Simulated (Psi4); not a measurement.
# SiPH5O2 (SMILES O[SiH2]OP): CCSD/6-31G(d) (spherical functions)

What is the vertical ionisation energy of SiPH5O2 at CCSD/6-31G* (spherical functions)? 

Program for the calculation: Psi4 1.11.

1 further run of the same task is left out (set aside as unsound or not needed).

## 1. The system as given

The species is SiPH5O2 (9 atoms), meant as a singlet with charge 0. As SMILES, `O[SiH2]OP`. Geometry: relaxed at PBE0-D4/def2-TZVP. This is one conformer, not always the lowest.

Bond lengths: O1–Si2 1.637 Å, Si2–O3 1.648 Å, O3–P4 1.646 Å, O1–H5 0.958 Å, Si2–H6 1.486 Å, Si2–H7 1.473 Å, P4–H8 1.424 Å, P4–H9 1.424 Å. Some angles: O1–Si2–O3 112.6°, Si2–O3–P4 125.8°, O1–Si2–H6 109.8°, O1–Si2–H7 106.9°, O3–Si2–H6 108.4°, O3–Si2–H7 105.8°, Si2–O1–H5 118.2°, O3–P4–H8 98.7°, O3–P4–H9 98.7°, H6–Si2–H7 113.3°.

## 2. The energy at CCSD/6-31G(d) (spherical functions)

h5o2psi.py

```python
import psi4

psi4.set_memory('2200 MB')
psi4.set_num_threads(1)
psi4.core.set_output_file('psi4.out', False)

geom = psi4.geometry("""
0 1
O     -0.58184667     2.16241360    -3.10463105
Si     1.54522905     1.06202608    -1.14592992
O      0.57145318    -1.47039590     0.38134673
P     -1.78049995    -1.57773234     2.41431410
H     -1.88726948     3.22557352    -2.43888054
H      2.21211340     3.03357735     0.73944983
H      3.71236697     0.23338118    -2.68548980
H     -0.57806722    -3.00636529     4.35128337
H     -3.04623851    -3.74978355     1.45622295
units au
symmetry c1
""")

psi4.set_options({
    'puream': True,
    'e_convergence': 1e-09,
    'd_convergence': 1e-08,
    'scf_type': 'pk',
    'num_frozen_docc': 12,
})

e_tot = psi4.energy("ccsd/6-31G*", molecule=geom)
print(f'ccsd/6-31G* energy: {e_tot:.10f} Eh')
```

Run with:

```bash
$ python h5o2psi.py
```

psi4.out:

```text
[...]
  Running in c1 symmetry.
[...]
  Nuclear repulsion =  233.152845786720434
[...]
  Multiplicity = 1
[...]
  Nalpha       = 25
  Nbeta        = 25
[...]
    Number of basis functions: 74
[...]
   @RHF iter   1:  -782.20956751741539   -7.62546e-01   7.28135e-03 DIIS/ADIIS
[...]
   @RHF iter  12:  -782.34644623443182   -2.04636e-12   3.70852e-09 DIIS
[...]
    Orbital Energies [Eh]
    ---------------------
    Doubly Occupied:
       1A    -79.978188     2A    -68.812631     3A    -20.569425
       4A    -20.567338     5A     -7.527781     6A     -6.165261
       7A     -5.421970     8A     -5.420792     9A     -5.419285
      10A     -4.272506    11A     -4.271669    12A     -4.271045
      13A     -1.362921    14A     -1.341136    15A     -0.861438
      16A     -0.752973    17A     -0.664926    18A     -0.622022
      19A     -0.609301    20A     -0.578681    21A     -0.545047
      22A     -0.511305    23A     -0.481596    24A     -0.457647
      25A     -0.374692
[...]
  @RHF Final Energy:  -782.34644623443182
   => Energetics <=
    Nuclear Repulsion Energy =            233.1528457867204338
    One-Electron Energy =               -1547.2754330910722729
    Two-Electron Energy =                 531.7761410699199587
    Total Energy =                       -782.3464462344318235
[...]
 Multipole Moments:
 ------------------------------------------------------------------------------------
     Multipole            Electronic (a.u.)      Nuclear  (a.u.)        Total (a.u.)
 ------------------------------------------------------------------------------------
 L = 1.  Multiply by 2.5417464519 to convert [e a0] to [Debye]
 Dipole X            :         -1.7124011            1.3339041           -0.3784970
 Dipole Y            :         -0.5044727            0.8263463            0.3218736
 Dipole Z            :          1.0448971           -0.5023799            0.5425172
 Magnitude           :                                                    0.7356545
[...]
      * MP2 total energy                      = -782.878822877866241
[...]
      * CCSD total energy                     = -782.917138212443547
```

On the terminal:

```text
ccsd/6-31G* energy: -782.9171382124 Eh
```

Run time: 18 s. Hardware: 1 thread of Intel Xeon Platinum 8259CL at 2.50GHz (Skylake/Cascade Lake), shared host; peak memory 0.38 GiB.

## 3. The doublet cation, same level

h5o2psi.in

```
memory 2.2 GB

molecule {
  1 2
  O     -0.307900     1.144300    -1.642900
  Si     0.817700     0.562000    -0.606400
  O      0.302400    -0.778100     0.201800
  P     -0.942200    -0.834900     1.277600
  H     -0.998700     1.706900    -1.290600
  H      1.170600     1.605300     0.391300
  H      1.964500     0.123500    -1.421100
  H     -0.305900    -1.590900     2.302600
  H     -1.612000    -1.984300     0.770600
  symmetry c1
}

set globals {
  basis           6-31G*
  reference       uhf
  puream          true
  e_convergence   1e-09
  d_convergence   1e-08
  scf_type        pk
  num_frozen_docc 12
  maxiter         100
}

e, wfn = energy('ccsd', return_wfn=True)
```

Run with:

```bash
$ psi4 -i h5o2psi.in -o h5o2psi.out -n 1
```

h5o2psi.out:

```text
[...]
  Running in c1 symmetry.
[...]
  Nuclear repulsion =  233.152845558399036
[...]
  Multiplicity = 2
[...]
  Nalpha       = 25
  Nbeta        = 24
[...]
    Number of basis functions: 74
[...]
   @UHF iter   1:  -781.84717111353802   -4.00150e-01   7.56568e-03 ADIIS/DIIS
[...]
   @UHF iter  18:  -782.01443942662866   -3.52429e-12   7.18224e-09 DIIS
[...]
   @S^2 Observed:                7.627311130E-01
[...]
    Orbital Energies [Eh]
    ---------------------
    Alpha Occupied:
       1A    -80.311217     2A    -68.986370     3A    -20.846731
       4A    -20.725919     5A     -7.858878     6A     -6.340956
       7A     -5.761097     8A     -5.749138     9A     -5.749045
      10A     -4.448613    11A     -4.446719    12A     -4.445871
      13A     -1.629247    14A     -1.505736    15A     -1.156162
      16A     -0.953940    17A     -0.893309    18A     -0.880610
      19A     -0.867593    20A     -0.777628    21A     -0.748971
      22A     -0.728774    23A     -0.699816    24A     -0.672786
      25A     -0.629074
    Alpha Virtual:
[...]
  @UHF Final Energy:  -782.01443942662866
   => Energetics <=
    Nuclear Repulsion Energy =            233.1528455583990365
    One-Electron Energy =               -1535.7283608620582527
    Two-Electron Energy =                 520.5610758770304756
    Total Energy =                       -782.0144394266286554
  UHF NO Occupations:
  HONO-2 :   23  A 1.9991987
  HONO-1 :   24  A 1.9947384
[...]
 Multipole Moments:
 ------------------------------------------------------------------------------------
     Multipole            Electronic (a.u.)      Nuclear  (a.u.)        Total (a.u.)
 ------------------------------------------------------------------------------------
 L = 1.  Multiply by 2.5417464519 to convert [e a0] to [Debye]
 Dipole X            :         -2.9773512            1.3339041           -1.6434471
 Dipole Y            :         -1.5595296            0.8263463           -0.7331833
 Dipole Z            :          2.9856486           -0.5023799            2.4832687
 Magnitude           :                                                    3.0667735
[...]
      * MP2 total energy                      = -782.534763700987583
[...]
      * CCSD total energy                     = -782.571822178742082
[...]
```

It took 53 s on 1 thread of Intel Xeon Platinum 8259CL at 2.50GHz (Skylake/Cascade Lake), shared host; peak memory 0.4 GiB.

## 4. Outcome

At CCSD/6-31G* (spherical functions), 12 core orbitals frozen:

| quantity | value |
| --- | --- |
| singlet SiPH5O2: total energy | -782.91714 Eh |
| singlet SiPH5O2: HOMO energy (Hartree–Fock orbitals) | -10.20 eV |
| singlet SiPH5O2: LUMO energy (Hartree–Fock orbitals) | 3.59 eV |
| singlet SiPH5O2: HOMO–LUMO gap (Hartree–Fock orbitals) | 13.79 eV |
| singlet SiPH5O2: correlation energy (12 core orbitals frozen) | -570.7 mEh |
| singlet SiPH5O2: T1 diagnostic | 0.013 |
| doublet cation: total energy | -782.57182 Eh |
| doublet cation: HOMO energy (Hartree–Fock orbitals) (highest over α and β) | -17.06 eV |
| doublet cation: LUMO energy (Hartree–Fock orbitals) (lowest over α and β) | -7.93 eV |
| doublet cation: correlation energy (12 core orbitals frozen) | -557.4 mEh |
| doublet cation: ⟨S²⟩ of the reference determinant | 0.763 |
| doublet cation: T1 diagnostic | 0.029 |
| vertical ionisation energy (to the doublet cation) | 9.397 eV |

In words: The vertical ionisation energy comes to 9.40 eV (907 kJ/mol).
